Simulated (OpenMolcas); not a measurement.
# A workflow on F

Wanted: a series of 9 runs (ROHF/cc-pVTZ, CASSCF(7,4)/cc-pVTZ, CASPT2(7,4)/cc-pVTZ, CASPT2[IPEA 0](7,4)/cc-pVTZ, SC-NEVPT2(7,4)/cc-pVTZ, PC-NEVPT2(7,4)/cc-pVTZ, MC-PDFT[tPBE](7,4)/cc-pVTZ, MC-PDFT[ftPBE](7,4)/cc-pVTZ, and more) of F. 

The calculation is run with OpenMolcas 26.06.

### 1 A single-point energy at ROHF/cc-pVTZ (run 1)

step1.input reads:

```
* F Hartree-Fock
&GATEWAY
BASLIB=$CurrDir
COORD
1
angstrom
F        0.000000       0.000000       0.000000
BASIS=cc-pVTZ
GROUP=NoSym
&SEWARD
&SCF
UHF
SPIN=2
PRORBITALS=1 1
&RASSCF
FILEORB=$Project.UnaOrb
SPIN=2
NACTEL=1 0 0
INACTIVE=4
RAS2=1
OUTORBITALS=Canonical
ORBLISTING=Few
```

The basis set cc-pVTZ is read from a file made from the Basis Set Exchange's data (not shown).

The run is started by

```bash
$ export MOLCAS_MEM=1860
$ pymolcas step1.input > step1.log
```

The program printed:

```text
--- Start Module: gateway ---
[...]
--- Stop Module: gateway /rc=_RC_ALL_IS_WELL_ ---
[...]
      Basis functions           30
[...]
--- Start Module: scf ---
[...]
       Convergence after   9 Iterations
[...]
::    Total SCF energy                                -99.4055248597
[...]
      Total spin, S                                     0.5017057916
[...]
--- Stop Module: scf /rc=_RC_ALL_IS_WELL_ ---
--- Start Module: rasscf ---
[...]
      Number of active orbitals                  1
[...]
      Spin quantum number                      0.5
[...]
      Active orbitals                            1
[...]
      Number of CSFs                             1
[...]
      Number of root(s) required                 1
[...]
      Convergence after  6 iterations
[...]
      printout of CI-coefficients larger than  0.05 for root  1
      energy=     -99.400935
      conf/sym  1     Coeff  Weight
             1  u   1.00000 1.00000
      Natural orbitals and occupation numbers for root  1
      sym 1:   1.000000
      ************************************************************************************************************************
      *                                                    Final results                                                     *
[...]
::    RASSCF root number  1 Total energy:    -99.40093527
[...]
      Total electronic charge=    9.000000
      Total            charge=   -0.000000
[...]
      Dipole Moment (debye):
      Origin of the operator (angstrom)=    0.0000    0.0000    0.0000
                   X= -3.2431E-16               Y=  2.8782E-17               Z=  3.4847E-16           Total=  4.7690E-16
      Quadrupole Moment (debye*angstrom):
[...]
--- Stop Module: rasscf /rc=_RC_ALL_IS_WELL_ ---
[...]
```

It took 3.3 s on 1 thread of Intel Xeon Platinum 8259CL at 2.50GHz (Skylake/Cascade Lake), shared host; peak memory 0.37 GiB.

### 2 The F atom: a single-point energy at CASSCF(7,4)/cc-pVTZ (run 2)

step2.inp reads:

```
* F CASSCF
>>> EXPORT MOLCAS_PRINT=2

&GATEWAY
  BASLIB=$CurrDir
  COORD
  1
  angstrom
  F        0.000000       0.000000       0.000000
  BASIS=cc-pVTZ
  GROUP=NoSym

&SEWARD

&RASSCF
  FILEORB=$CurrDir/step1.RasOrb
  SPIN=2
  NACTEL=7 0 0
  INACTIVE=1
  RAS2=4
  ORBLISTING=Few
```

The basis set cc-pVTZ is read from a file made from the Basis Set Exchange's data (not shown).

Run the same way, it converges to -99.40094 Eh (log not shown).

Runs 3 to 4 aren't shown in full; the table further down has their settings and results.

### 3 The F atom: a single-point energy at SC-NEVPT2(7,4)/cc-pVTZ (run 5)

step5.input reads:

```
* F NEVPT2

&GATEWAY
 BASLIB = $CurrDir
 COORD
 1
 angstrom
 F        0.000000       0.000000       0.000000
 BASIS = cc-pVTZ
 GROUP = NoSym

&SEWARD

&RASSCF
 FILEORB = $CurrDir/step2.RasOrb
 SPIN = 2
 NACTEL = 7 0 0
 INACTIVE = 1
 RAS2 = 4
 ORBLISTING = Few

&CASPT2
 SC-NEVPT2
 FROZEN = 1
```

The basis set cc-pVTZ is read from a file made from the Basis Set Exchange's data (not shown).

The run is started by

```bash
$ export MOLCAS_MEM=1860
$ pymolcas step5.input > step5.log
```

The program printed:

```text
--- Start Module: gateway ---
[...]
--- Stop Module: gateway /rc=_RC_ALL_IS_WELL_ ---
[...]
      Basis functions           30
[...]
--- Start Module: rasscf ---
[...]
      Number of active orbitals                  4
[...]
      Spin quantum number                      0.5
[...]
      Active orbitals                            4
[...]
      Number of CSFs                             4
[...]
      Number of root(s) required                 1
[...]
 ###    WARNING: Problems in orbital optimization.                           ###
 ###############################################################################
  Warning: In symmetry  1, orbital p=   2 has diagonal density matrix element D(p,p) close to two. (2 - D(p,p))=  0.000000E+00
[...]
 ###    WARNING: Problems in orbital optimization.                           ###
 ###############################################################################
  Warning: In symmetry  1, orbital p=   2 has diagonal density matrix element D(p,p) close to two. (2 - D(p,p))=  0.000000E+00
[...]
 ###    WARNING: Problems in orbital optimization.                           ###
 ###############################################################################
  Warning: In symmetry  1, orbital p=   2 has diagonal density matrix element D(p,p) close to two. (2 - D(p,p))= -8.881784E-16
[...]
 ###    WARNING: Problems in orbital optimization.                           ###
 ###############################################################################
  Warning: In symmetry  1, orbital p=   2 has diagonal density matrix element D(p,p) close to two. (2 - D(p,p))=  0.000000E+00
[...]
      Convergence after  4 iterations
[...]
      printout of CI-coefficients larger than  0.05 for root  1
      energy=     -99.400935
      conf/sym  1111     Coeff  Weight
             1  222u   1.00000 1.00000
      Natural orbitals and occupation numbers for root  1
      sym 1:   2.000000   2.000000   2.000000   1.000000
      ************************************************************************************************************************
      *                                                    Final results                                                     *
[...]
::    RASSCF root number  1 Total energy:    -99.40093527
[...]
      Total electronic charge=    9.000000
      Total            charge=   -0.000000
[...]
      Dipole Moment (debye):
      Origin of the operator (angstrom)=    0.0000    0.0000    0.0000
                   X= -3.2430E-16               Y=  2.8782E-17               Z=  3.4847E-16           Total=  4.7690E-16
      Quadrupole Moment (debye*angstrom):
[...]
--- Stop Module: rasscf /rc=_RC_ALL_IS_WELL_ ---
--- Start Module: caspt2 ---
[...]
 ###    WARNING: User changed nr of frozen orbitals.                         ###
 ###############################################################################
[...]
      E2 (Variational):          -0.1851651919
[...]
      E2 (Variational):          -0.1847958143
      Total energy:             -99.5857310865
[...]
      Reference weight:           0.97531
[...]
::    SC-NEVPT2 Root  1     Total energy:    -99.58573109
[...]
--- Stop Module: caspt2 /rc=_RC_ALL_IS_WELL_ ---
[...]
```

Wall time 2.5 s (1 thread of Intel Xeon Platinum 8259CL at 2.50GHz (Skylake/Cascade Lake), shared host); peak memory 0.37 GiB.

Runs 6 to 8 aren't shown in full; the table further down has their settings and results.

### 4 The F atom: the energy at MRCI(7,4)/cc-pVTZ (run 9)

step9.input reads:

```
&GATEWAY
  BasLib=$CurrDir
  Coord
  1
  angstrom
  F        0.000000       0.000000       0.000000
  Basis=cc-pVTZ
  Group=NoSym

&SEWARD

&RASSCF
  FileOrb=$CurrDir/step2.RasOrb
  Spin=2
  Nactel=7 0 0
  Inactive=1
  Ras2=4
  OrbListing=Few

&MOTRA
  LumOrb
  Frozen=1

&GUGA
  Electrons=7
  Spin=2
  Inactive=0
  Active=4
  CIAll=1

&MRCI
  SDCI
```

The basis set cc-pVTZ is read from a file made from the Basis Set Exchange's data (not shown).

The run is started by

```bash
$ export MOLCAS_MEM=1860
$ pymolcas step9.input > step9.log
```

The program printed:

```text
--- Start Module: gateway ---
[...]
--- Stop Module: gateway /rc=_RC_ALL_IS_WELL_ ---
[...]
      Basis functions           30
[...]
      Number of active orbitals                  4
[...]
      Spin quantum number                      0.5
[...]
      Active orbitals                            4
[...]
      Number of CSFs                             4
[...]
      Number of root(s) required                 1
[...]
 ###    WARNING: Problems in orbital optimization.                           ###
 ###############################################################################
  Warning: In symmetry  1, orbital p=   2 has diagonal density matrix element D(p,p) close to two. (2 - D(p,p))=  0.000000E+00
[...]
 ###    WARNING: Problems in orbital optimization.                           ###
 ###############################################################################
  Warning: In symmetry  1, orbital p=   2 has diagonal density matrix element D(p,p) close to two. (2 - D(p,p))=  0.000000E+00
[...]
 ###    WARNING: Problems in orbital optimization.                           ###
 ###############################################################################
  Warning: In symmetry  1, orbital p=   2 has diagonal density matrix element D(p,p) close to two. (2 - D(p,p))= -8.881784E-16
[...]
 ###    WARNING: Problems in orbital optimization.                           ###
 ###############################################################################
  Warning: In symmetry  1, orbital p=   2 has diagonal density matrix element D(p,p) close to two. (2 - D(p,p))=  0.000000E+00
[...]
      Convergence after  4 iterations
[...]
      printout of CI-coefficients larger than  0.05 for root  1
      energy=     -99.400935
      conf/sym  1111     Coeff  Weight
             1  222u   1.00000 1.00000
      Natural orbitals and occupation numbers for root  1
      sym 1:   2.000000   2.000000   2.000000   1.000000
      ************************************************************************************************************************
      *                                                    Final results                                                     *
[...]
::    RASSCF root number  1 Total energy:    -99.40093527
[...]
      Dipole Moment (debye):
      Origin of the operator (angstrom)=    0.0000    0.0000    0.0000
                   X= -3.2430E-16               Y=  2.8782E-17               Z=  3.4847E-16           Total=  4.7690E-16
      Quadrupole Moment (debye*angstrom):
[...]
      *** WARNING: Default frozen orbitals is overwritten by user input.
      *** Default values:   1
[...]
--- Start Module: guga ---
[...]
--- Stop Module: guga /rc=_RC_ALL_IS_WELL_ ---
--- Start Module: mrci ---
[...]
       (But an ACPF correction will be computed)
       USE THE DEFAULT ACPF G-VALUE GFAC=  0.28571428571428570
[...]
                      CI ENERGY:   -99.61238739
[...]
                ACPF CORRECTION:    -0.00526091
[...]
      Total electronic charge=    9.000000
      Total            charge=    0.000000
[...]
     ACPF CORRECTION:     -0.00526091
[...]
  CI State   1     Total energy:    -99.61238739     QDav:     -0.00743931     QACPF:     -0.00526091
[...]
--- Stop Module: mrci /rc=_RC_ALL_IS_WELL_ ---
[...]
```

Run time: 2.6 s. Hardware: 1 thread of Intel Xeon Platinum 8259CL at 2.50GHz (Skylake/Cascade Lake), shared host; peak memory 0.37 GiB.

### 5 Overview of the runs

```tsv
run	level	active rule	inactive	energy (Eh)	dipole moment (D) of the reference	wall time
1	ROHF/cc-pVTZ	–	–	-99.400935	0.00	3.3 s
2	CASSCF(7,4)/cc-pVTZ	full valence	1	-99.400935	0.00	2.4 s
3	CASPT2(7,4)/cc-pVTZ	full valence	1	-99.608579	0.00	2.5 s
4	CASPT2[IPEA 0](7,4)/cc-pVTZ	full valence	1	-99.610948	0.00	2.5 s
5	SC-NEVPT2(7,4)/cc-pVTZ	full valence	1	-99.585731	0.00	2.5 s
6	PC-NEVPT2(7,4)/cc-pVTZ	full valence	1	-99.586100	0.00	2.5 s
7	MC-PDFT[tPBE](7,4)/cc-pVTZ	full valence	1	-99.646756	0.00	2.6 s
8	MC-PDFT[ftPBE](7,4)/cc-pVTZ	full valence	1	-99.677642	0.00	2.6 s
9	MRCI(7,4)/cc-pVTZ	full valence	1	-99.612387	0.00	2.6 s
```

### 6 Outcome

| quantity | value |
| --- | --- |
| F atom, run 9: total energy | -99.61239 Eh |
| F atom, run 9: dipole moment (CASSCF density) | 0.00 D |

**Reading.** Below the ROHF energy at the same shape and in the same basis (cc-pVTZ): CASSCF(7,4) +0.0 mEh; CASPT2(7,4) -207.6 mEh; CASPT2[IPEA 0](7,4) -210.0 mEh; SC-NEVPT2(7,4) -184.8 mEh; PC-NEVPT2(7,4) -185.2 mEh; MRCI(7,4) -211.5 mEh. Active-space methods hold only the correlation inside their space unless a perturbation or CI step follows. All runs together took 23 s, the longest 3.3 s.
